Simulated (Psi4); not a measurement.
# GaH3S (SMILES [SH][GaH2]) at DSD-PBEP86/cc-pVTZ (density fitting for correlation)

Aim: the vertical singlet–triplet gap of GaH3S at DSD-PBEP86/cc-pVTZ (density fitting for correlation), from 2 runs. 

Program for the calculation: Psi4 1.11.

2 further runs of the same task are left out: 2 set aside as unsound or not needed.

## (1) Starting point

The species is GaH3S (5 atoms), meant as a singlet with charge 0. As SMILES, `[SH][GaH2]`. Geometry: relaxed at PBE0-D4/def2-TZVP.

Bond lengths: S1–Ga2 2.199 Å, S1–H3 1.343 Å, Ga2–H4 1.559 Å, Ga2–H5 1.560 Å. Angles: S1–Ga2–H4 115.2°, S1–Ga2–H5 118.1°, Ga2–S1–H3 95.0°, H4–Ga2–H5 126.7°.

## (2) The energy at DSD-PBEP86/cc-pVTZ (density fitting for correlation)

gah3s.json

```json
{
 "schema_name": "qcschema_input",
 "schema_version": 1,
 "molecule": {
  "schema_name": "qcschema_molecule",
  "schema_version": 2,
  "symbols": ["S", "Ga", "H", "H", "H"],
  "geometry": [0.07369932, -2.74633898, 1.29332856, -0.62228681, 0.81862936, -0.724521, 2.38823588, -2.09457244, 2.10383209, -3.23369934, 1.00627916, -2.07473031, 1.48815932, 2.87691905, -0.67614401],
  "molecular_charge": 0,
  "molecular_multiplicity": 1,
  "fix_symmetry": "c1"
 },
 "driver": "energy",
 "model": {
  "method": "dsd-pbep86",
  "basis": "cc-pVTZ"
 },
 "keywords": {
  "puream": true,
  "e_convergence": 1e-09,
  "d_convergence": 1e-08,
  "scf_type": "pk",
  "dft_radial_points": 99,
  "dft_spherical_points": 590,
  "num_frozen_docc": 14
 }
}
```

On the command line:

```
$ psi4 --qcschema gah3s.json -n 1 --memory 1600MB
```

stdout, shortened:

```text
[...]
  Running in c1 symmetry.
[...]
  Nuclear repulsion =  158.606457537656638
[...]
  Multiplicity = 1
[...]
  Nalpha       = 25
  Nbeta        = 25
[...]
    Number of basis functions: 119
[...]
   @RKS iter   1: -2322.08618410319923   -2.54649e+00   1.78141e-02 DIIS/ADIIS
[...]
   @RKS iter  12: -2323.59330805615309   -5.00222e-12   4.88799e-09 DIIS
[...]
    Orbital Energies [Eh]
    ---------------------
    Doubly Occupied:
       1A   -376.646998     2A    -90.874319     3A    -47.401121
       4A    -41.870788     5A    -41.867844     6A    -41.867141
       7A     -8.602184     8A     -6.377485     9A     -6.375564
      10A     -6.374311    11A     -6.104253    12A     -4.265137
      13A     -4.258238    14A     -4.256379    15A     -1.095850
      16A     -1.091966    17A     -1.088851    18A     -1.087011
      19A     -1.085342    20A     -0.873829    21A     -0.556976
      22A     -0.490656    23A     -0.402875    24A     -0.381147
      25A     -0.348845
[...]
  @RKS Final Energy: -2323.59330805615309
   => Energetics <=
    Nuclear Repulsion Energy =            158.6064575376566381
    One-Electron Energy =               -3552.7908372876690919
    Two-Electron Energy =                1099.4773926389200369
    DFT Exchange-Correlation Energy =     -28.8863209450610903
    Empirical Dispersion Energy =           0.0000000000000000
    VV10 Nonlocal Energy =                  0.0000000000000000
    Total Energy =                      -2323.5933080561535462
[...]
 Multipole Moments:
 ------------------------------------------------------------------------------------
     Multipole            Electronic (a.u.)      Nuclear  (a.u.)        Total (a.u.)
 ------------------------------------------------------------------------------------
 L = 1.  Multiply by 2.5417464519 to convert [e a0] to [Debye]
 Dipole X            :         -1.5021888            1.7221989            0.2200101
 Dipole Y            :          3.0016045           -2.5438084            0.4577961
 Dipole Z            :         -2.1412073            2.0316173           -0.1095900
 Magnitude           :                                                    0.5196073
[...]
```

The result, in JSON:

```text
{
 "driver": "energy",
 "model": {
  "method": "dsd-pbep86",
  "basis": "cc-pVTZ"
 },
 "success": true,
 "return_result": -2323.7788966693497,
 "properties": {
  "calcinfo_nbasis": 119,
  "calcinfo_nmo": 119,
  "calcinfo_nalpha": 25,
  "calcinfo_nbeta": 25,
  "calcinfo_natom": 5,
  "nuclear_repulsion_energy": 158.60645753765664,
  "return_energy": -2323.7788966693497,
  "scf_one_electron_energy": -3552.790837287669,
  "scf_two_electron_energy": 1099.47739263892,
  "scf_xc_energy": -28.88632094506109,
  "scf_dipole_moment": [0.220010121675686, 0.4577961389107674, -0.10959002612200974],
  "scf_total_energy": -2323.593308056153,
  "scf_iterations": 12
 }
}
```

Wall time 32 s (1 thread of Intel Xeon 6975P-C (Granite Rapids), shared host); peak memory 1.5 GiB.

## (3) The triplet

gah3s.py

```python
import psi4

psi4.set_memory(1600000000)
psi4.set_num_threads(1)
psi4.core.set_output_file('gah3s.out', False)

mol = psi4.geometry("""
0 3
S      0.039000    -1.453300     0.684400
Ga    -0.329300     0.433200    -0.383400
H      1.263800    -1.108400     1.113300
H     -1.711200     0.532500    -1.097900
H      0.787500     1.522400    -0.357800
symmetry c1
no_reorient
no_com
""")

psi4.set_options({
    'basis': 'cc-pVTZ',
    'reference': 'uks',
    'puream': True,
    'e_convergence': 1e-09,
    'd_convergence': 1e-08,
    'scf_type': 'pk',
    'dft_radial_points': 99,
    'dft_spherical_points': 590,
    'num_frozen_docc': 14,
    'maxiter': 200,
})

e = psi4.energy("dsd-pbep86")
print(f'total energy {e:.8f} hartree = {e * 27.211386:.5f} eV')
for k, v in sorted(psi4.core.scalar_variables().items()):
    print(f'{k:45s} {v:18.10f}')
```

On the command line:

```
$ python gah3s.py
```

gah3s.out, shortened:

```text
[...]
  Running in c1 symmetry.
[...]
  Nuclear repulsion =  158.606457624411803
[...]
  Multiplicity = 3
[...]
  Nalpha       = 26
  Nbeta        = 24
[...]
    Number of basis functions: 119
[...]
   @UKS iter   1: -2321.89107657212116   -2.35138e+00   1.78739e-02 ADIIS/DIIS
[...]
   @UKS iter  14: -2323.42846599831637   -5.45697e-12   6.64154e-09 DIIS
[...]
   @S^2 Observed:                2.022503432E+00
[...]
    Orbital Energies [Eh]
    ---------------------
    Alpha Occupied:
       1A   -376.603346     2A    -91.011915     3A    -47.358441
       4A    -41.827923     5A    -41.826146     6A    -41.824318
       7A     -8.737965     8A     -6.525735     9A     -6.509205
      10A     -6.506267    11A     -6.060933    12A     -4.219218
      13A     -4.218298    14A     -4.212746    15A     -1.063398
      16A     -1.048168    17A     -1.045160    18A     -1.042785
      19A     -1.041102    20A     -1.000682    21A     -0.611924
      22A     -0.556749    23A     -0.520923    24A     -0.432040
      25A     -0.365525    26A     -0.166282
    Alpha Virtual:
[...]
  @UKS Final Energy: -2323.42846599831637
   => Energetics <=
    Nuclear Repulsion Energy =            158.6064576244118030
    One-Electron Energy =               -3551.9898828724612940
    Two-Electron Energy =                1098.8234200457977749
    DFT Exchange-Correlation Energy =     -28.8684607960643405
    Empirical Dispersion Energy =           0.0000000000000000
    VV10 Nonlocal Energy =                  0.0000000000000000
    Total Energy =                      -2323.4284659983163692
[...]
 Multipole Moments:
 ------------------------------------------------------------------------------------
     Multipole            Electronic (a.u.)      Nuclear  (a.u.)        Total (a.u.)
 ------------------------------------------------------------------------------------
 L = 1.  Multiply by 2.5417464519 to convert [e a0] to [Debye]
 Dipole X            :         18.1880689          -17.4690062            0.7190626
 Dipole Y            :         15.2095938          -16.7752878           -1.5656940
 Dipole Z            :          3.4996492           -2.4139362            1.0857131
 Magnitude           :                                                    2.0364729
[...]
```

Standard output:

```text
total energy -2323.60077439 hartree = -63228.39758 eV
CURRENT ENERGY                                  -2323.6007743870
CURRENT REFERENCE ENERGY                        -2323.4284659983
DD SOLVATION ENERGY                                 0.0000000000
DFT FUNCTIONAL TOTAL ENERGY                     -2323.4284659983
DFT TOTAL ENERGY                                -2323.6007743870
DFT VV10 ENERGY                                     0.0000000000
DFT XC ENERGY                                     -28.8684607961
DOUBLE-HYBRID CORRECTION ENERGY                    -0.1723083886
DSD-PBEP86 DOUBLE-HYBRID CORRECTION ENERGY         -0.1723083886
DSD-PBEP86 TOTAL ENERGY                         -2323.6007743870
GRID ELECTRONS ALPHA                               25.9999997156
GRID ELECTRONS BETA                                24.0000000126
GRID ELECTRONS TOTAL                               49.9999997282
NUCLEAR REPULSION ENERGY                          158.6064576244
ONE-ELECTRON ENERGY                             -3551.9898828725
PCM POLARIZATION ENERGY                             0.0000000000
PE ENERGY                                           0.0000000000
SCF ITERATION ENERGY                            -2323.4284659983
SCF ITERATIONS                                     14.0000000000
SCF TOTAL ENERGY                                -2323.4284659983
TWO-ELECTRON ENERGY                              1098.8234200458
XC GRID RADIAL POINTS                              99.0000000000
XC GRID SPHERICAL POINTS                          590.0000000000
XC GRID TOTAL POINTS                           278847.0000000000
```

Wall time 41 s (1 thread of Intel Xeon 6975P-C (Granite Rapids), shared host); peak memory 1.5 GiB.

## (4) Summary of results

At DSD-PBEP86/cc-pVTZ (density fitting for correlation), 14 core orbitals frozen:

| quantity | value |
| --- | --- |
| singlet: total energy | -2323.77890 Eh |
| singlet: HOMO energy (SCF part's orbitals) | -9.49 eV |
| singlet: LUMO energy (SCF part's orbitals) | 0.11 eV |
| singlet: HOMO–LUMO gap (SCF part's orbitals) | 9.61 eV |
| triplet: total energy | -2323.60077 Eh |
| triplet: HOMO energy (SCF part's orbitals) (highest over α and β) | -4.52 eV |
| triplet: LUMO energy (SCF part's orbitals) (lowest over α and β) | -3.90 eV |
| triplet: ⟨S²⟩ | 2.023 |
| vertical energy of the triplet above the singlet | 4.847 eV |

What this shows: At this shape the triplet lies 4.85 eV (468 kJ/mol) above the singlet.
